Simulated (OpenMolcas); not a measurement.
# CH7AlOSi (SMILES [CH3][AlH][O][SiH3]): a chain of runs

Wanted: the energy (HF/ANO-RCC-MB), then the energy (CASSCF(2,2)/ANO-RCC-VDZP), then the energy along one coordinate (CASPT2(2,2)/ANO-RCC-VDZP), then the energy along one coordinate (SC-NEVPT2(2,2)/ANO-RCC-VDZP), then the energy along one coordinate (MC-PDFT[tPBE](2,2)/ANO-RCC-VDZP) of CH7AlOSi. 

The results are computed with OpenMolcas 26.06.

## (1) Starting point

CH7AlOSi: 11 atoms, total charge 0, spin state singlet. SMILES: `[CH3][AlH][O][SiH3]`. The shape is that of a PBE0-D4/def2-TZVP optimisation. This is one conformer, not always the lowest.

Bond lengths: C1–Al2 1.942 Å, Al2–O3 1.688 Å, O3–Si4 1.621 Å, C1–H5 1.093 Å, C1–H6 1.096 Å, C1–H7 1.094 Å, Al2–H8 1.582 Å, Si4–H9 1.488 Å, Si4–H10 1.489 Å, Si4–H11 1.488 Å. Some angles: C1–Al2–O3 119.8°, Al2–O3–Si4 169.7°, C1–Al2–H8 124.0°, O3–Al2–H8 116.2°, Al2–C1–H5 112.4°, Al2–C1–H6 110.3°, Al2–C1–H7 111.7°, O3–Si4–H9 110.1°, O3–Si4–H10 110.8°, O3–Si4–H11 110.2°.

## (2) The energy at HF/ANO-RCC-MB (DKH2) (run 1)

Input file struct.xyz:

```xyz
11

C     -1.516100     1.536800    -0.427400
Al    -1.148200    -0.171900     0.419400
O      0.407500    -0.823300     0.350400
Si     1.960700    -1.220800     0.113400
H     -0.796600     1.774200    -1.214900
H     -1.467000     2.345400     0.310900
H     -2.521600     1.566500    -0.857000
H     -2.226500    -1.018100     1.209700
H      2.731500    -1.046600     1.374000
H      2.573500    -0.359900    -0.936300
H      2.068100    -2.639400    -0.321500
```

Input file step1.inp:

```
&GATEWAY
COORD
struct.xyz
BASIS
ANO-RCC-MB
GROUP
NoSym
&SEWARD
&SCF
PRORBITALS
0
&LOCALISATION
OCCUPIED
FREEZE
PIPEK-MEZEY
&LOCALISATION
FILEORB
$Project.LocOrb
VIRTUAL
PIPEK-MEZEY
```

Started as:

```console
$ export MOLCAS_MEM=1860
$ pymolcas step1.inp > step1.log
```

The log of the run:

```text
--- Start Module: gateway ---
[...]
--- Stop Module: gateway /rc=_RC_ALL_IS_WELL_ ---
[...]
      Basis functions           35
[...]
       Convergence after  10 Iterations
[...]
::    Total SCF energy                               -648.6154714976
[...]
      Total spin, S                                     0.0000000000
[...]
      Total electronic charge=   48.000000
      Total            charge=   -0.000000
[...]
      Dipole Moment (debye):
      Origin of the operator (angstrom)=    0.1396   -0.3654    0.1614
                   X= -1.5754E-01               Y=  5.5844E-01               Z= -2.7772E-01           Total=  6.4328E-01
      Quadrupole Moment (debye*angstrom):
[...]
--- Start Module: localisation ---
[...]
--- Stop Module: localisation /rc=_RC_ALL_IS_WELL_ ---
--- Start Module: localisation ---
[...]
--- Stop Module: localisation /rc=_RC_ALL_IS_WELL_ ---
[...]
```

Run time: 6.9 s. Hardware: 1 thread of Intel Xeon Platinum 8259CL at 2.50GHz (Skylake/Cascade Lake), shared host; peak memory 0.38 GiB.

## (3) The energy at CASSCF(2,2)/ANO-RCC-VDZP (DKH2, RICD fitting) (run 2)

struct.xyz is that of step 2.

Input file step2.inp:

```
* CH7AlOSi CASSCF
&gateway
coord=struct.xyz
basis=ANO-RCC-MB
group=NoSym
&seward
&rasscf
fileorb=$CurrDir/step1.LocOrb
alter=2
1 17 24
1 25 34
spin=1
nactel=2 0 0
inactive=23
ras2=2
orblisting=Nothing
>>> COPY $Project.RunFile RUNFIL1
>>> COPY $Project.RasOrb INPORB
&gateway
coord=struct.xyz
basis=ANO-RCC-VDZP
group=NoSym
ricd
&seward
>>> COPY $Project.RunFile RUNFIL2
&expbas
&rasscf
fileorb=$Project.ExpOrb
spin=1
nactel=2 0 0
inactive=23
ras2=2
orblisting=Nothing
orbappear=Compact
```

Started as:

```console
$ export MOLCAS_MEM=1860
$ pymolcas step2.inp > step2.log
```

The log of the run:

```text
--- Start Module: gateway ---
[...]
      Basis functions           35
[...]
      Number of active orbitals                  2
[...]
      Spin quantum number                      0.0
[...]
      Active orbitals                            2
[...]
      Number of CSFs                             3
[...]
      Number of root(s) required                 1
[...]
      Convergence after 10 iterations
[...]
      printout of CI-coefficients larger than  0.05 for root  1
      energy=    -648.629766
      conf/sym  11     Coeff  Weight
             1  20   0.99553 0.99108
             3  02  -0.09444 0.00892
      Natural orbitals and occupation numbers for root  1
      sym 1:   1.982161   0.017839
      ************************************************************************************************************************
      *                                                    Final results                                                     *
[...]
::    RASSCF root number  1 Total energy:   -648.62976613
[...]
      Basis functions           99
[...]
      Convergence after 15 iterations
[...]
      Natural orbitals and occupation numbers for root  1
      sym 1:   1.983034   0.016966
      ************************************************************************************************************************
      *                                                    Final results                                                     *
[...]
::    RASSCF root number  1 Total energy:   -648.93194706
[...]
      Total electronic charge=   48.000000
      Total            charge=   -0.000000
[...]
      Dipole Moment (debye):
      Origin of the operator (angstrom)=    0.1396   -0.3654    0.1614
                   X= -6.8714E-01               Y=  8.8352E-01               Z= -3.1055E-01           Total=  1.1616E+00
      Quadrupole Moment (debye*angstrom):
[...]
```

Run time: 22 s. Hardware: 1 thread of Intel Xeon Platinum 8259CL at 2.50GHz (Skylake/Cascade Lake), shared host; peak memory 0.38 GiB.

## (4) The energy along one coordinate at CASPT2(2,2)/ANO-RCC-VDZP (DKH2, RICD fitting, ipea shift 0.25 Eh, pt2 variant SS) (run 3)

Input file step3.inp:

```
>>> EXPORT MOLCAS_PRINT=2
>>> COPY $CurrDir/step2.RasOrb $Project.RasOrb
>>> ForEach K in (1, 2, 3, 4, 5, 6, 7, 8, 9)
&GATEWAY
Coord
$CurrDir/point$K.xyz
Basis
ANO-RCC-VDZP
Group
NoSym
RICD
&SEWARD
&RASSCF
FileOrb
$Project.RasOrb
Spin
1
Nactel
2 0 0
Inactive
23
Ras2
2
OrbListing
Nothing
OrbAppear
Compact
&CASPT2
Imaginary
0.2
Frozen
12
>>> EndDo
```

Started as:

```console
$ export MOLCAS_MEM=1860
$ pymolcas step3.inp > step3.log
```

The log of the run:

```text
[...]
      Basis functions           99
[...]
      Number of active orbitals                  2
[...]
      Spin quantum number                      0.0
[...]
      Active orbitals                            2
[...]
      Number of CSFs                             3
[...]
      Number of root(s) required                 1
[...]
      Convergence after 11 iterations
[...]
      printout of CI-coefficients larger than  0.05 for root  1
      energy=    -648.920924
      conf/sym  11     Coeff  Weight
             1  20   0.99704 0.99409
             3  02  -0.07685 0.00591
      Natural orbitals and occupation numbers for root  1
      sym 1:   1.988188   0.011812
      ************************************************************************************************************************
      *                                                    Final results                                                     *
[...]
::    RASSCF root number  1 Total energy:   -648.92092441
[...]
::    CASPT2 Root  1     Total energy:   -649.41982596
[...]
      Convergence after 10 iterations
[...]
      Natural orbitals and occupation numbers for root  1
      sym 1:   1.983022   0.016978
      ************************************************************************************************************************
      *                                                    Final results                                                     *
[...]
      Convergence after 11 iterations
[...]
      Convergence after 11 iterations
[...]
      Convergence after 11 iterations
[...]
::    RASSCF root number  1 Total energy:   -648.78269623
[...]
::    CASPT2 Root  1     Total energy:   -649.26738956
[...]
      Convergence after 10 iterations
[...]
::    RASSCF root number  1 Total energy:   -648.77277679
[...]
      Reference weight:           0.85411
[...]
::    CASPT2 Root  1     Total energy:   -649.25552904
[...]
```

It took 2.2 min on 1 thread of Intel Xeon Platinum 8259CL at 2.50GHz (Skylake/Cascade Lake), shared host; peak memory 0.086 GiB.

The scan, from its lowest point:

```csv
H5–C1 (Å),energy (kJ/mol)
0.984,26.7
1.093,0.0
1.202,13.5
1.366,69.3
1.585,163.0
1.858,269.6
2.186,361.5
2.623,427.0
3.278,458.1
```

## (5) The energy along one coordinate at SC-NEVPT2(2,2)/ANO-RCC-VDZP (DKH2, RICD fitting, pt2 variant SC-NEVPT2) (run 4)

Input file step4.input:

```
* CH7AlOSi NEVPT2
>>> COPY $CurrDir/step2.RasOrb $Project.RasOrb
>>> ForEach K in (1, 2, 3, 4, 5, 6, 7, 8, 9)
&GATEWAY
Coord=$CurrDir/point$K.xyz
Basis=ANO-RCC-VDZP
Group=NoSym
RICD
&SEWARD
&RASSCF
FileOrb=$Project.RasOrb
Spin=1
Nactel=2 0 0
Inactive=23
Ras2=2
OrbListing=Nothing
OrbAppear=Compact
&CASPT2
SC-NEVPT2
Frozen=12
>>> EndDo
```

Started as:

```console
$ export MOLCAS_MEM=1860
$ pymolcas step4.input > step4.log
```

The log of the run:

```text
--- Start Module: gateway ---
[...]
      Basis functions           99
[...]
      Number of active orbitals                  2
[...]
      Spin quantum number                      0.0
[...]
      Active orbitals                            2
[...]
      Number of CSFs                             3
[...]
      Number of root(s) required                 1
[...]
      Convergence after 11 iterations
[...]
      printout of CI-coefficients larger than  0.05 for root  1
      energy=    -648.920924
      conf/sym  11     Coeff  Weight
             1  20   0.99704 0.99409
             3  02  -0.07685 0.00591
      Natural orbitals and occupation numbers for root  1
      sym 1:   1.988188   0.011812
      ************************************************************************************************************************
      *                                                    Final results                                                     *
[...]
::    RASSCF root number  1 Total energy:   -648.92092441
[...]
::    SC-NEVPT2 Root  1     Total energy:   -649.41685577
[...]
      Convergence after 10 iterations
[...]
      Natural orbitals and occupation numbers for root  1
      sym 1:   1.983022   0.016978
      ************************************************************************************************************************
      *                                                    Final results                                                     *
[...]
      Convergence after 11 iterations
[...]
      Convergence after 11 iterations
[...]
      Convergence after 11 iterations
[...]
::    RASSCF root number  1 Total energy:   -648.78269623
[...]
::    SC-NEVPT2 Root  1     Total energy:   -649.26508104
[...]
      Convergence after 10 iterations
[...]
::    RASSCF root number  1 Total energy:   -648.77277679
[...]
::    SC-NEVPT2 Root  1     Total energy:   -649.25344665
[...]
```

Run time: 1.9 min. Hardware: 1 thread of Intel Xeon Platinum 8259CL at 2.50GHz (Skylake/Cascade Lake), shared host; peak memory 0.086 GiB.

The scan, from its lowest point:

| H5–C1 (Å) | energy (kJ/mol) |
| --- | --- |
| 0.984 | 28.0 |
| 1.093 | 0.0 |
| 1.202 | 12.4 |
| 1.366 | 66.9 |
| 1.585 | 160.1 |
| 1.858 | 267.2 |
| 2.186 | 360.3 |
| 2.623 | 426.4 |
| 3.278 | 457.0 |

## (6) An energy scan at MC-PDFT[tPBE](2,2)/ANO-RCC-VDZP (DKH2, RICD fitting) (run 5)

Input file step5.input:

```
>>> COPY $CurrDir/step2.RasOrb $Project.RasOrb
>>> ForEach K in (1, 2, 3, 4, 5, 6, 7, 8, 9)

&GATEWAY
  Coord=$CurrDir/point$K.xyz
  Basis=ANO-RCC-VDZP
  Group=NoSym
  RICD

&SEWARD

&RASSCF
  FileOrb=$Project.RasOrb
  Spin=1
  Nactel=2 0 0
  Inactive=23
  Ras2=2
  OrbListing=Nothing
  OrbAppear=Compact

&MCPDFT
  KSDFT=T:PBE
>>> EndDo
```

Started as:

```console
$ export MOLCAS_MEM=1860
$ pymolcas step5.input > step5.log
```

The log of the run:

```text
--- Start Module: gateway ---
[...]
      Basis functions           99
[...]
      Number of active orbitals                  2
[...]
      Spin quantum number                      0.0
[...]
      Active orbitals                            2
[...]
      Number of CSFs                             3
[...]
      Number of root(s) required                 1
[...]
      Convergence after 11 iterations
[...]
      printout of CI-coefficients larger than  0.05 for root  1
      energy=    -648.920924
      conf/sym  11     Coeff  Weight
             1  20   0.99704 0.99409
             3  02  -0.07685 0.00591
      Natural orbitals and occupation numbers for root  1
      sym 1:   1.988188   0.011812
      ************************************************************************************************************************
      *                                                    Final results                                                     *
[...]
::    RASSCF root number  1 Total energy:   -648.92092441
[...]
::    MCPDFT root number  1 Total energy:   -650.23864387
[...]
      Convergence after 10 iterations
[...]
      Natural orbitals and occupation numbers for root  1
      sym 1:   1.983022   0.016978
      ************************************************************************************************************************
      *                                                    Final results                                                     *
[...]
      Convergence after 11 iterations
[...]
      Convergence after 11 iterations
[...]
      Convergence after 11 iterations
[...]
::    RASSCF root number  1 Total energy:   -648.78269623
[...]
::    MCPDFT root number  1 Total energy:   -650.07676610
[...]
      Convergence after 10 iterations
[...]
::    RASSCF root number  1 Total energy:   -648.77277679
[...]
::    MCPDFT root number  1 Total energy:   -650.06395273
[...]
```

Wall time 2.3 min (1 thread of Intel Xeon Platinum 8259CL at 2.50GHz (Skylake/Cascade Lake), shared host); peak memory 0.086 GiB.

The scan, from its lowest point:

| H5–C1 (Å) | energy (kJ/mol) |
| --- | --- |
| 0.984 | 26.6 |
| 1.093 | 0.0 |
| 1.202 | 13.3 |
| 1.366 | 69.0 |
| 1.585 | 164.2 |
| 1.858 | 275.8 |
| 2.186 | 376.6 |
| 2.623 | 451.6 |
| 3.278 | 485.3 |

## (7) Results

```
                                                         quantity          value
                               run 1, HF/ANO-RCC-MB: total energy  -648.61547 Eh
                              run 1, HF/ANO-RCC-MB: dipole moment         0.64 D
                                run 1, HF/ANO-RCC-MB: HOMO energy      -11.24 eV
                                run 1, HF/ANO-RCC-MB: LUMO energy        2.23 eV
                              run 1, HF/ANO-RCC-MB: HOMO–LUMO gap       13.47 eV
                    run 2, CASSCF(2,2)/ANO-RCC-VDZP: total energy  -648.93195 Eh
  run 2, CASSCF(2,2)/ANO-RCC-VDZP: dipole moment (CASSCF density)         1.16 D
       run 3, CASPT2(2,2)/ANO-RCC-VDZP: lowest energy of the scan  -649.43001 Eh
    run 4, SC-NEVPT2(2,2)/ANO-RCC-VDZP: lowest energy of the scan  -649.42750 Eh
run 5, MC-PDFT[tPBE](2,2)/ANO-RCC-VDZP: lowest energy of the scan  -650.24878 Eh
```

Mulliken charges (run 1, HF/ANO-RCC-MB) run from -0.98 on O3 to +1.16 on Al2; they depend strongly on the basis.
